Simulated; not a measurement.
**Ti3C2: what a guessed cell relaxes into**

The task: take a trial cell of Ti3C2 to zero force and stress.

Computed with an electronic-structure code (DFT PBE, scalar-relativistic, plane waves, PAW, unless a step's input says otherwise).

## Step 1: Starting point

It takes space group Pmmm (No. 47, orthorhombic). The conventional cell has a = 2.862 Å, b = 4.441 Å, c = 5.480 Å, α = 90.00°, β = 90.00°, γ = 90.00°. Ti (site symmetry mm2) is surrounded by 2 Ti at 1.70 to 1.89 Å. Ti (site symmetry mmm) has 2 Ti at 1.89 Å and 4 C at 2.34 Å in its first shell of neighbours. C (site symmetry 2mm) is surrounded by 2 C at 1.38 to 1.48 Å and 2 Ti at 2.34 Å.

Coordinates:

```
Ti C
1.0
     2.86243    0.00000    0.00000
     0.00000    4.44058    0.00000
     0.00000    0.00000    5.48003
Ti C
3 2
Direct
  0.50000 0.50000 0.65538
  0.50000 0.50000 0.34462
  0.50000 0.50000 0.00000
  0.75918 0.00000 0.00000
  0.24082 0.00000 0.00000
```

Recipe of the guess: random cell by space group and Wyckoff sites (Pmmm, No. 47). Lengths come from tabulated atomic sizes and are only a guess.

## Step 2: The guess as it stands, on a coarse mesh

input.yaml

```yaml
crystal:
  lattice:
    - [2.86242792, 0.0, 0.0]
    - [0.0, 4.44058244, 0.0]
    - [0.0, 0.0, 5.480029]
  atoms:
    - { symbol: Ti, position: [0.5, 0.5, 0.65538179] }
    - { symbol: Ti, position: [0.5, 0.5, 0.34461821] }
    - { symbol: Ti, position: [0.5, 0.5, 0.0] }
    - { symbol: C, position: [0.75918152, 0.0, 0.0] }
    - { symbol: C, position: [0.24081848, 0.0, 0.0] }
basis:
  ecutwfc: 420
kpoints:
  mp_grid: { grid: [6, 4, 4] }
hamiltonian:
  xc: pbe
scf:
  occupations: { method: gaussian, width: 0.1 }
  lower_state_search: "off"
output:
  forces: true
  stress: true
  eigenvalues: true
```

Run with:

```console
$ dft run input.yaml --threads 1 --pin off --max-ram 2560MiB --backend cpu --events-out ev --progress --plain --runs-dir out
```

Standard output (excerpt; [...] marks lines left out):

```text
Warning: RAYON_NUM_THREADS=1 ignored (pool sized by the plan → 1); use --threads N
[...]
Pseudopotentials: kind: paw
Pseudopotential: Ti, paw, valence charge 12, recommended cutoff 420 eV (normal), Ti.paw
Pseudopotential: C, paw, valence charge 4, recommended cutoff 420 eV (normal), C.paw
Functional definition: PBE
[...]
Crystal: 5 atoms, lattice volume = 69.656 Å³
Basis set: ecut = 420 eV, 1369 PW (Γ), exchange–correlation on 40×60×80 points (8 copies of the dense FFT grid, shifted against one another)
Bands: 27, of which v1, the nominal top of the filled ones, is band 22 counted from 1 (21 counted from 0)
Symmetry: 8 space group operations
Space group: Pmmm (ITA 47), of the structure as read, at distance tolerance 4.1e-5 Å
[...]
SCF converged after 9 iterations
Free energy (F): -7989.239959 eV
[...]
E sigma→0 (E₀):  -7989.229452 eV
Entropy (-TS):   -0.021015 eV (-4.203 meV/atom)
Fermi energy:    11.648553 eV
[...]
--- Forces (eV/Å), atoms counted from 1 ---
  atom   1  Ti     0.00000000     0.00000000     5.36100835
  atom   2  Ti     0.00000000    -0.00000000    -5.36100835
  atom   3  Ti     0.00000000     0.00000000     0.00000000
  atom   4  C     -3.07615962    -0.00000000     0.00000000
  atom   5  C      3.07615962     0.00000000     0.00000000
[...]
--- Stress (GPa, compression-positive) ---
      -17.100892      -0.000000      -0.000000
       -0.000000      -0.416585       0.000000
       -0.000000       0.000000      97.934527
  P = ⅓ Tr σ = 26.8057 GPa (268.057 kbar)
--- Band table (eV; the first three rows and the last of 36) ---
[... band rows left out ...]
[...]
```

It took 2 s on 1 thread of AMD EPYC 9R45 (Zen 5), shared host; peak memory 0.39 GiB.

From the probe: pressure 26.8 GPa, largest force 5.36 eV/Å, gap on this mesh none (metal). A cheap, loose relaxation comes first.

[end of part 1 of 4]
